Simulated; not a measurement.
**HgSb2: one candidate structure**

Aim: relax HgSb2 from this start, cubic Laves (C15) type (Fd-3m, No. 227), and see where it ends.

Computed with an electronic-structure code (DFT PBE, scalar-relativistic, plane waves, PAW, unless a step's input says otherwise).

## (1) Starting point

The structure is cubic, space group Fd-3m (No. 227). The conventional cell has a = 8.672 Å, b = 8.672 Å, c = 8.672 Å, α = 90.00°, β = 90.00°, γ = 90.00°. Around Hg (site symmetry -43m) lie 12 Sb at 3.60 Å and 4 Hg at 3.75 Å. Sb (site symmetry -3m) has 6 Sb at 3.07 Å as nearest neighbours.

Coordinates:

```cif
data_structure
_symmetry_space_group_name_H-M 'P 1'
_symmetry_Int_Tables_number 1
_cell_length_a 6.1317
_cell_length_b 6.1317
_cell_length_c 6.1317
_cell_angle_alpha 60.000
_cell_angle_beta 60.000
_cell_angle_gamma 60.000
_cell_volume 163.02
loop_
_atom_site_label
_atom_site_type_symbol
_atom_site_fract_x
_atom_site_fract_y
_atom_site_fract_z
_atom_site_occupancy
Hg1 Hg 0.00000 0.00000 0.00000 1
Hg2 Hg 0.25000 0.25000 0.25000 1
Sb1 Sb 0.62500 0.62500 0.62500 1
Sb2 Sb 0.12500 0.62500 0.62500 1
Sb3 Sb 0.62500 0.62500 0.12500 1
Sb4 Sb 0.62500 0.12500 0.62500 1
```

## (2) A first look at the start

Contents of input.yaml:

```yaml
crystal:
  lattice:
    - [0.0, 4.3357864849, 4.3357864849]
    - [4.3357864849, 0.0, 4.3357864849]
    - [4.3357864849, 4.3357864849, 0.0]
  atoms:
    - { symbol: Hg, position: [0.0, 0.0, 0.0] }
    - { symbol: Hg, position: [0.25, 0.25, 0.25] }
    - { symbol: Sb, position: [0.625, 0.625, 0.625] }
    - { symbol: Sb, position: [0.125, 0.625, 0.625] }
    - { symbol: Sb, position: [0.625, 0.625, 0.125] }
    - { symbol: Sb, position: [0.625, 0.125, 0.625] }
basis:
  ecutwfc: 420
kpoints:
  mp_grid: { grid: [4, 4, 4] }
hamiltonian:
  xc: pbe
scf:
  occupations: { method: gaussian, width: 0.1 }
  lower_state_search: "off"
output:
  forces: true
  stress: true
  eigenvalues: true
```

On the command line:

```sh
dft run input.yaml --threads 1 --pin off --max-ram 2560MiB --backend cpu --events-out ev --progress --plain --runs-dir out
```

Log (excerpt; [...] marks lines left out):

```text
[...]
SCF converged after 7 iterations
Free energy (F): -53563.051462 eV
[...]
E sigma→0 (E₀):  -53563.040725 eV
Entropy (-TS):   -0.021475 eV (-3.579 meV/atom)
Fermi energy:    11.369626 eV
[...]
--- Forces (eV/Å), atoms counted from 1 ---
  atom   1  Hg     0.00000000     0.00000000    -0.00000000
  atom   2  Hg    -0.00000000     0.00000000     0.00000000
  atom   3  Sb     0.00000000    -0.00000000    -0.00000000
  atom   4  Sb     0.00000000    -0.00000000     0.00000000
  atom   5  Sb     0.00000000     0.00000000     0.00000000
  atom   6  Sb     0.00000000     0.00000000     0.00000000
[...]
--- Stress (GPa, compression-positive) ---
        4.727181      -0.000000       0.000000
       -0.000000       4.727181      -0.000000
       -0.000000      -0.000000       4.727181
  P = ⅓ Tr σ = 4.7272 GPa (47.272 kbar)
--- Band table (eV; the first three rows and the last of 8) ---
[...]
```

Wall time 2.6 s (1 thread of Intel Xeon 6975P-C (Granite Rapids), shared host); peak memory 0.47 GiB.

The probe gives pressure 4.7 GPa, largest force 0.00 eV/Å, gap on this mesh none (metal). Stress or forces are large, so a loose relaxation on a coarse mesh comes first.

## (3) Coarse relaxation

input.yaml: that of step 2 with these lines changed.

```diff
@@ -25 +25,6 @@
   eigenvalues: true
+relax:
+  adjacent_minimum: "off"
+  f_tol: 0.04
+  max_steps: 70
+  cell: { stress_tol: 0.4 }
```

On the command line:

```sh
dft run input.yaml --threads 1 --pin off --max-ram 2560MiB --backend cpu --events-out ev --progress --plain --runs-dir out
```

Log:

```text
Warning: RAYON_NUM_THREADS=1 ignored (pool sized by the plan → 1); use --threads N
Engine: dft, x86_64-unknown-linux-gnu
Pseudopotentials: kind: paw
Pseudopotential: Hg, paw, valence charge 20, recommended cutoff 420 eV (normal), Hg.paw
Pseudopotential: Sb, paw, valence charge 15, recommended cutoff 420 eV (normal), Sb.paw
Functional definition: PBE
  parameter kappa = 0.804
  parameter beta = 0.06672455060314922
  exchange = pbe_x(kappa = kappa, mu = beta*pi^2/3)
  correlation = pbe_c(beta = beta)
Crystal: 6 atoms, lattice volume = 163.017 Å³
Basis set: ecut = 420 eV, 3143 PW (Γ), exchange–correlation on 90×90×90 points (8 copies of the dense FFT grid, shifted against one another)
Bands: 60, of which v1, the nominal top of the filled ones, is band 50 counted from 1 (49 counted from 0)
Symmetry: 48 space group operations
Space group: Fd-3m (ITA 227), of the structure as read, at distance tolerance 5.5e-5 Å
k-points: 8 of 64
Non-local potential: Hg, projectors of the file, l = 0: 3, l = 1: 2, l = 2: 2, l = 3: 1
Non-local potential: Sb, projectors of the file, l = 0: 2, l = 1: 2, l = 2: 2, l = 3: 2
PAW form: soft (Blöchl's): semilocal exchange-correlation on the pseudo side does not see the compensation charge
PAW one-centre angular grid: Hg, 590 points (default); XC on 64 Gauss nodes
PAW one-centre angular grid: Sb, 590 points (default); XC on 64 Gauss nodes
Initial density: superposition of atomic densities (neutral atoms: chi_scale 0, normalization atom), corrected by the library's trained network
Initial wavefunctions: pseudopotential atomic-orbital guess
Functional: x = pbe(κ = 0.804, μ = 0.2195149727645171), c = pbe(β = 0.06672455060314922)
SCF iter   1: F=—  HF=-53563.070832 eV  |F-HF|=—  |Δ(HF+E_count)|=         —  Δρ=3.13e-3  dr2=6.52e-2  ethr=1.77e-3  ⟨swp⟩=8.4  Hψ=1968  notcnv=0  defer=4
preconditioner: auto → Resta (q_TF=auto, 2.515 Å⁻¹)  ε∞=6.1  [insulator: Δε(μ)=0.203 eV  Ē_g=8.546 eV  σ=0.100 eV  W_gap=0.82  n_scr=58 (ndim 8)  ℏωp=19.3 eV  f_vac=0.000  D(μ)=3.96/eV (n_scr^D=26)  ε∞_Penn≈6.1]
SCF iter   2: F=—  HF=-53563.056798 eV  |F-HF|=—  |Δ(HF+E_count)|=   1.40e-2  Δρ=1.61e-3  dr2=1.82e-2  ethr=6.52e-5  ⟨swp⟩=2.0  Hψ=621  notcnv=0  defer=5
SCF iter   3: F=—  HF=-53563.051418 eV  |F-HF|=—  |Δ(HF+E_count)|=   5.38e-3  Δρ=3.14e-4  dr2=2.77e-4  ethr=1.82e-5  ⟨swp⟩=2.0  Hψ=627  notcnv=0  defer=5
SCF iter   4: F=—  HF=-53563.051391 eV  |F-HF|=—  |Δ(HF+E_count)|=   2.70e-5  Δρ=1.17e-4  dr2=1.97e-5  ethr=2.77e-7  ⟨swp⟩=2.0  Hψ=638  notcnv=0  defer=5
SCF iter   5: F=—  HF=-53563.051462 eV  |F-HF|=—  |Δ(HF+E_count)|=   7.07e-5  Δρ=3.10e-5  dr2=1.79e-6  ethr=1.97e-8  ⟨swp⟩=2.9  Hψ=851  notcnv=0  defer=5
SCF iter   6: F=—  HF=-53563.051462 eV  |F-HF|=—  |Δ(HF+E_count)|=   2.69e-7  Δρ=8.76e-6  dr2=1.19e-7  ethr=1.79e-9  ⟨swp⟩=2.9  Hψ=814  notcnv=0  defer=5
SCF iter   7: F=-53563.051462 eV  HF=-53563.051462 eV  |F-HF|=4.67e-9  |Δ(HF+E_count)|=   3.60e-8  Δρ=2.57e-6  dr2=1.26e-8  ethr=1.00e-10  ⟨swp⟩=10.4  Hψ=2064  notcnv=0
SCF 1 converged in 7 iterations: F = -53563.051462 eV  dr2 = 1.26e-8
relax step   1: F+E_penalty+E_count = -53563.05146213 eV  Δ(F+E_penalty+E_count) = +0.000e0 eV  max|allowed force component| = 1.735e-18 eV/Å  Δτ_max = 0.0000 Å  P = +4.727 GPa  Ω = 163.017 Å³  (7 SCF iters, dr2 threshold 1.00e-7 eV, accepted)
Crystal: 6 atoms, lattice volume = 182.903 Å³
Basis set: ecut = 420 eV, 3527 PW (Γ), exchange–correlation on 90×90×90 points (8 copies of the dense FFT grid, shifted against one another)
Initial density: handed on by an earlier stage of this run
Initial wavefunctions: those handed on with the density
iter 1 solved again at ethr=4.34e-5 eV; its pass at ethr=3.10e-3 eV (dr2=4.34e-2 eV) is discarded
SCF iter   1: F=—  HF=-53563.259955 eV  |F-HF|=—  |Δ(HF+E_count)|=         —  Δρ=2.76e-3  dr2=4.25e-2  ethr=4.34e-5  ⟨swp⟩=2.1  Hψ=2486  notcnv=0
preconditioner: auto → Kerker (q_TF=auto, 2.467 Å⁻¹)  [metal: Δε(μ)=0.066 eV  Ē_g=8.213 eV  σ=0.100 eV  W_gap=0.36  n_scr=58 (ndim 8)  ℏωp=18.2 eV  f_vac=0.000  D(μ)=5.81/eV (n_scr^D=50)]
SCF iter   2: F=—  HF=-53563.253486 eV  |F-HF|=—  |Δ(HF+E_count)|=   6.47e-3  Δρ=1.58e-3  dr2=1.89e-2  ethr=4.25e-5  ⟨swp⟩=1.0  Hψ=480  notcnv=0
SCF iter   3: F=—  HF=-53563.248423 eV  |F-HF|=—  |Δ(HF+E_count)|=   5.06e-3  Δρ=4.69e-4  dr2=1.43e-3  ethr=1.89e-5  ⟨swp⟩=2.0  Hψ=603  notcnv=0
SCF iter   4: F=—  HF=-53563.248047 eV  |F-HF|=—  |Δ(HF+E_count)|=   3.76e-4  Δρ=1.33e-4  dr2=6.83e-5  ethr=1.43e-6  ⟨swp⟩=2.0  Hψ=657  notcnv=0
SCF iter   5: F=—  HF=-53563.248148 eV  |F-HF|=—  |Δ(HF+E_count)|=   1.01e-4  Δρ=4.99e-5  dr2=7.25e-6  ethr=6.83e-8  ⟨swp⟩=2.0  Hψ=643  notcnv=0
SCF iter   6: F=-53563.248150 eV  HF=-53563.248150 eV  |F-HF|=2.23e-7  |Δ(HF+E_count)|=   1.65e-6  Δρ=1.41e-5  dr2=4.61e-7  ethr=6.00e-10  ⟨swp⟩=7.4  Hψ=2215  notcnv=0
SCF 2 converged in 6 iterations: F = -53563.248150 eV  dr2 = 4.61e-7
relax step   2: F+E_penalty+E_count = -53563.24814985 eV  Δ(F+E_penalty+E_count) = -1.967e-1 eV  max|allowed force component| = 9.637e-18 eV/Å  Δτ_max = 0.0000 Å  P = -0.859 GPa  Ω = 182.903 Å³  energy of the carried Pulay correction = -4.887e-3 eV  (6 SCF iters, dr2 threshold 6.00e-7 eV, accepted)
Crystal: 6 atoms, lattice volume = 179.535 Å³
Basis set: ecut = 420 eV, 3479 PW (Γ), exchange–correlation on 90×90×90 points (8 copies of the dense FFT grid, shifted against one another)
iter 1 solved again at ethr=1.08e-6 eV; its pass at ethr=3.10e-3 eV (dr2=1.08e-3 eV) is discarded
SCF iter   1: F=—  HF=-53563.259888 eV  |F-HF|=—  |Δ(HF+E_count)|=         —  Δρ=4.12e-4  dr2=8.94e-4  ethr=1.08e-6  ⟨swp⟩=2.8  Hψ=2488  notcnv=0
preconditioner: auto → Kerker (q_TF=auto, 2.475 Å⁻¹)  [metal: Δε(μ)=0.088 eV  Ē_g=8.209 eV  σ=0.100 eV  W_gap=0.46  n_scr=58 (ndim 8)  ℏωp=18.4 eV  f_vac=0.000  D(μ)=5.17/eV (n_scr^D=26)]
SCF iter   2: F=—  HF=-53563.259757 eV  |F-HF|=—  |Δ(HF+E_count)|=   1.31e-4  Δρ=2.37e-4  dr2=3.97e-4  ethr=8.94e-7  ⟨swp⟩=1.0  Hψ=480  notcnv=0
SCF iter   3: F=—  HF=-53563.259731 eV  |F-HF|=—  |Δ(HF+E_count)|=   2.62e-5  Δρ=6.86e-5  dr2=2.78e-5  ethr=3.97e-7  ⟨swp⟩=2.0  Hψ=601  notcnv=0
SCF iter   4: F=—  HF=-53563.259723 eV  |F-HF|=—  |Δ(HF+E_count)|=   7.29e-6  Δρ=1.82e-5  dr2=1.36e-6  ethr=2.78e-8  ⟨swp⟩=2.0  Hψ=649  notcnv=0
SCF iter   5: F=-53563.259723 eV  HF=-53563.259723 eV  |F-HF|=1.92e-8  |Δ(HF+E_count)|=   1.35e-8  Δρ=6.28e-6  dr2=1.01e-7  ethr=6.00e-10  ⟨swp⟩=7.5  Hψ=1891  notcnv=0
SCF 3 converged in 5 iterations: F = -53563.259723 eV  dr2 = 1.01e-7
relax step   3: F+E_penalty+E_count = -53563.25972345 eV  Δ(F+E_penalty+E_count) = -1.157e-2 eV  max|allowed force component| = 1.031e-17 eV/Å  Δτ_max = 0.0000 Å  P = -0.154 GPa  Ω = 179.535 Å³  energy of the carried Pulay correction = -4.100e-3 eV  (5 SCF iters, dr2 threshold 6.00e-7 eV, accepted)
Initial wavefunctions: pseudopotential atomic-orbital guess (no wavefunctions were taken with the density)
iter 1 solved again at ethr=1.71e-7 eV; its pass at ethr=3.10e-3 eV (dr2=1.71e-4 eV) is discarded
SCF iter   1: F=—  HF=-53563.261990 eV  |F-HF|=—  |Δ(HF+E_count)|=         —  Δρ=2.49e-4  dr2=7.56e-6  ethr=1.71e-7  ⟨swp⟩=3.4  Hψ=3060  notcnv=0
preconditioner: auto → Kerker (q_TF=auto, 2.475 Å⁻¹)  [metal: Δε(μ)=0.087 eV  Ē_g=8.219 eV  σ=0.100 eV  W_gap=0.46  n_scr=58 (ndim 8)  ℏωp=18.4 eV  f_vac=0.000  D(μ)=5.23/eV (n_scr^D=26)]
SCF iter   2: F=—  HF=-53563.262735 eV  |F-HF|=—  |Δ(HF+E_count)|=   7.45e-4  Δρ=1.26e-4  dr2=1.82e-6  ethr=7.56e-9  ⟨swp⟩=2.0  Hψ=850  notcnv=0
SCF iter   3: F=—  HF=-53563.262955 eV  |F-HF|=—  |Δ(HF+E_count)|=   2.21e-4  Δρ=1.11e-5  dr2=3.61e-8  ethr=1.82e-9  ⟨swp⟩=2.0  Hψ=882  notcnv=0
SCF iter   4: F=—  HF=-53563.262957 eV  |F-HF|=—  |Δ(HF+E_count)|=   1.22e-6  Δρ=1.47e-6  dr2=4.48e-9  ethr=3.84e-12  ⟨swp⟩=7.4  Hψ=1985  notcnv=0
SCF iter   5: F=-53563.262957 eV  HF=-53563.262957 eV  |F-HF|=7.28e-12  |Δ(HF+E_count)|=   1.86e-8  Δρ=3.92e-7  dr2=7.42e-10  ethr=3.84e-12  ⟨swp⟩=4.0  Hψ=1162  notcnv=0
SCF 4 converged in 5 iterations: F = -53563.262957 eV  dr2 = 7.42e-10
relax step   4: F+E_penalty+E_count = -53563.26295662 eV  Δ(F+E_penalty+E_count) = -3.233e-3 eV  max|allowed force component| = 1.022e-17 eV/Å  Δτ_max = 0.0000 Å  P = -0.171 GPa  Ω = 179.535 Å³  stress off target by 1.71e-1 GPa  SCF on the basis re-selected at this cell (its energy is not comparable with the rows above)  (5 SCF iters)
basis re-selected at this cell: Δ(F+E_penalty+E_count) = -3.233e-3 eV, ΔP = -0.017 GPa vs the last step (what re-selecting the basis moved, of the pressure what is left beyond the Pulay correction that the steps carried, after the strain that the cell walked since its last selection, with what the two solves' SCF thresholds leave and, on support functions, any second-order correction that the steps lacked; it is no measure of the basis error at this ecutwfc). This SCF's stress stands 1.71e-1 GPa from its target on what of the cell is left free (relax.cell.stress_tol is 4.00e-1 GPa) and its largest allowed force component is 1.02e-17 eV/Å (relax.f_tol is 4.00e-2 eV/Å): within both
SCF converged after 5 iterations
Free energy (F): -53563.262957 eV
Harris-Foulkes:  -53563.262957 eV  (|F-HF|=7.28e-12)
Internal energy: -53563.236803 eV  (E = F + TS)
E sigma→0 (E₀):  -53563.249880 eV
Entropy (-TS):   -0.026154 eV (-4.359 meV/atom)
Fermi energy:    9.853266 eV
--- Per-component energies (eV) ---
  E_band       = -1594.242765
  E_kinetic    = 2033.412552
  E_local      = -12030.133644  (includes V_loc(G=0)·N_el)
  E_nonlocal   = 1591.651936
  E_hartree    = 5288.880871
  E_xc         = -992.959818
  E_vxc        = -906.918030  (∫ρ·V_xc dr)
  E_paw        = -38189.179534  (= ΣΔE_a)
  E_vpaw       = -2860.018367  (= ΣTr[D̂ρ^β])
  E_aug_tail   = 0.001837  (compensation charges beyond the density's cutoff)
  E_ewald      = -11264.911003
  E_smearing   = -0.026154  (= −TS)
  E_closure    = 0.000000  (closes the sum)
  Σ components = -53563.262957   (vs F -53563.262957, Δ=0.00e0)
--- Forces (eV/Å), atoms counted from 1 ---
  atom   1  Hg    -0.00000000    -0.00000000     0.00000000
  atom   2  Hg     0.00000000     0.00000000    -0.00000000
  atom   3  Sb     0.00000000     0.00000000     0.00000000
  atom   4  Sb     0.00000000    -0.00000000    -0.00000000
  atom   5  Sb     0.00000000    -0.00000000     0.00000000
  atom   6  Sb     0.00000000    -0.00000000     0.00000000
  max |Σ_I F_I| component: 1.16e-18 eV/Å
--- Stress (GPa, compression-positive) ---
       -0.171314      -0.000000       0.000000
       -0.000000      -0.171314      -0.000000
        0.000000      -0.000000      -0.171314
  P = ⅓ Tr σ = -0.1713 GPa (-1.713 kbar)
--- Band table (eV; the first three rows and the last of 8) ---
  k-point 0: bands = ["-104.0156", "-104.0156", "-52.4652", "-52.4652", "-52.4652", "-52.4646", "-52.4646", "-52.4646", "-19.0956", "-19.0706", "-19.0706", "-19.0636", "-19.0636", "-19.0636", "-19.0169", "-19.0169", "-19.0169", "-18.9857", "-18.9857", "-18.9857", "-18.9797", "-18.9797", "-18.9489", "-18.9489", "-18.9489", "-18.9136", "-18.9136", "-18.9136", "-1.8021", "2.2981", "2.2981", "2.2981", "3.8445", "3.8445", "4.0359", "4.0359", "4.0359", "4.1197", "4.1197", "4.1197", "4.1439", "4.1895", "4.1895", "6.4048", "6.6942", "6.6942", "6.6942", "8.4914", "8.4914", "8.5675", "11.5603", "11.5603", "11.5603", "13.5766", "13.5766", "13.5766", "14.2612", "14.2612", "14.2612", "16.9963"]
  k-point 1: bands = ["-104.0156", "-104.0156", "-52.4652", "-52.4652", "-52.4651", "-52.4646", "-52.4645", "-52.4645", "-19.0846", "-19.0666", "-19.0666", "-19.0562", "-19.0460", "-19.0460", "-19.0168", "-19.0128", "-19.0128", "-18.9895", "-18.9895", "-18.9857", "-18.9815", "-18.9815", "-18.9674", "-18.9527", "-18.9527", "-18.9305", "-18.9305", "-18.9136", "-1.5466", "1.1823", "2.1735", "2.1735", "3.9202", "3.9528", "3.9528", "3.9871", "3.9871", "4.1734", "4.1734", "4.2075", "4.2075", "4.2112", "4.9799", "6.0539", "6.9463", "6.9463", "7.7347", "8.3739", "8.3739", "8.6360", "11.9719", "11.9719", "12.0282", "12.6315", "12.6315", "13.2720", "13.6407", "14.3526", "14.3526", "16.1052"]
  k-point 2: bands = ["-104.0156", "-104.0156", "-52.4652", "-52.4652", "-52.4651", "-52.4647", "-52.4645", "-52.4645", "-19.0777", "-19.0649", "-19.0649", "-19.0310", "-19.0156", "-19.0113", "-19.0113", "-19.0007", "-19.0001", "-19.0001", "-18.9979", "-18.9979", "-18.9881", "-18.9881", "-18.9858", "-18.9761", "-18.9761", "-18.9416", "-18.9416", "-18.9136", "-1.1276", "0.2699", "2.0666", "2.0666", "3.9230", "3.9230", "3.9985", "4.1171", "4.1171", "4.1582", "4.1582", "4.2003", "4.2459", "4.2459", "4.7227", "6.9435", "6.9435", "7.3407", "7.4745", "9.4923", "9.4923", "9.5615", "9.8027", "9.8027", "11.1249", "13.2799", "13.7082", "13.9572", "13.9572", "15.0667", "15.0667", "16.0377"]
  k-point 7: bands = ["-104.0156", "-104.0156", "-52.4653", "-52.4653", "-52.4649", "-52.4649", "-52.4645", "-52.4645", "-19.0524", "-19.0524", "-19.0460", "-19.0460", "-19.0135", "-19.0135", "-19.0109", "-19.0109", "-19.0017", "-19.0017", "-18.9950", "-18.9950", "-18.9894", "-18.9894", "-18.9834", "-18.9834", "-18.9542", "-18.9542", "-18.9459", "-18.9459", "-0.4519", "-0.4519", "1.8392", "1.8392", "3.9682", "3.9682", "3.9799", "3.9799", "4.0983", "4.0983", "4.1356", "4.1356", "4.2123", "4.2123", "6.0529", "6.0529", "6.8962", "6.8962", "9.3249", "9.3249", "9.7042", "9.7042", "10.3187", "10.3187", "12.0075", "12.0075", "13.0073", "13.0073", "13.4786", "13.4786", "15.0539", "15.0539"]
--- Relaxed structure (3 steps of the walk, 3 accepted, 1 SCFs on fresh bases) ---
  F+E_penalty+E_count = -53563.26295662 eV   max|allowed force component| = 1.022e-17 eV/Å   (the final SCF, on the basis selected at the relaxed cell)
  cell:  # Å, volume = 179.5351 Å³
    - [-5.795985687418734e-34, 4.477543614667778, 4.477543614667778]
    - [4.477543614667778, -1.974456662747041e-34, 4.477543614667778]
    - [4.477543614667778, 4.477543614667778, 3.3119918213821335e-34]
  atoms:
    - { symbol: Hg, position: [8.78269223047302e-35, -7.035871731076104e-35, -5.427409970620517e-36] }
    - { symbol: Hg, position: [0.25, 0.25, 0.25] }
    - { symbol: Sb, position: [0.625, 0.625, 0.625] }
    - { symbol: Sb, position: [0.12499999999999989, 0.625, 0.625] }
    - { symbol: Sb, position: [0.625, 0.625, 0.12499999999999989] }
    - { symbol: Sb, position: [0.625, 0.12499999999999989, 0.625] }
```

Wall time 11 s (1 thread of Intel Xeon 6975P-C (Granite Rapids), shared host); peak memory 0.49 GiB.

Step by step:

```
step  E - E(step 1) (eV/cell)  largest force component (eV/Å)  pressure (GPa)  volume (Å³)
   1                   0.0000                          0.0000            4.73       163.02
   2                  -0.1967                          0.0000           -0.86       182.90
   3                  -0.2083                          0.0000           -0.15       179.54
   4                  -0.2115                          0.0000           -0.17       179.54
```

Step 1 is the start. Step 4 repeats the geometry before it on a plane-wave basis chosen anew for that cell, so its energy need not be comparable with the rows above.

Lengths and angles in the start's conventional setting:

|  | before | after | change |
| --- | --- | --- | --- |
| a (Å) | 8.672 | 8.955 | +3.3 % |
| b (Å) | 8.672 | 8.955 | +3.3 % |
| c (Å) | 8.672 | 8.955 | +3.3 % |
| volume (Å³/atom) | 27.17 | 29.92 | +10.1 % |
| shortest distance (Å) | 3.066 | 3.166 | +3.3 % |
| space group (0.01 Å) | Fd-3m | Fd-3m | same |

Forces and stress were held to the start's 48 operations: a distortion of lower symmetry was not tested.

(Continued in part 2 of 2.)
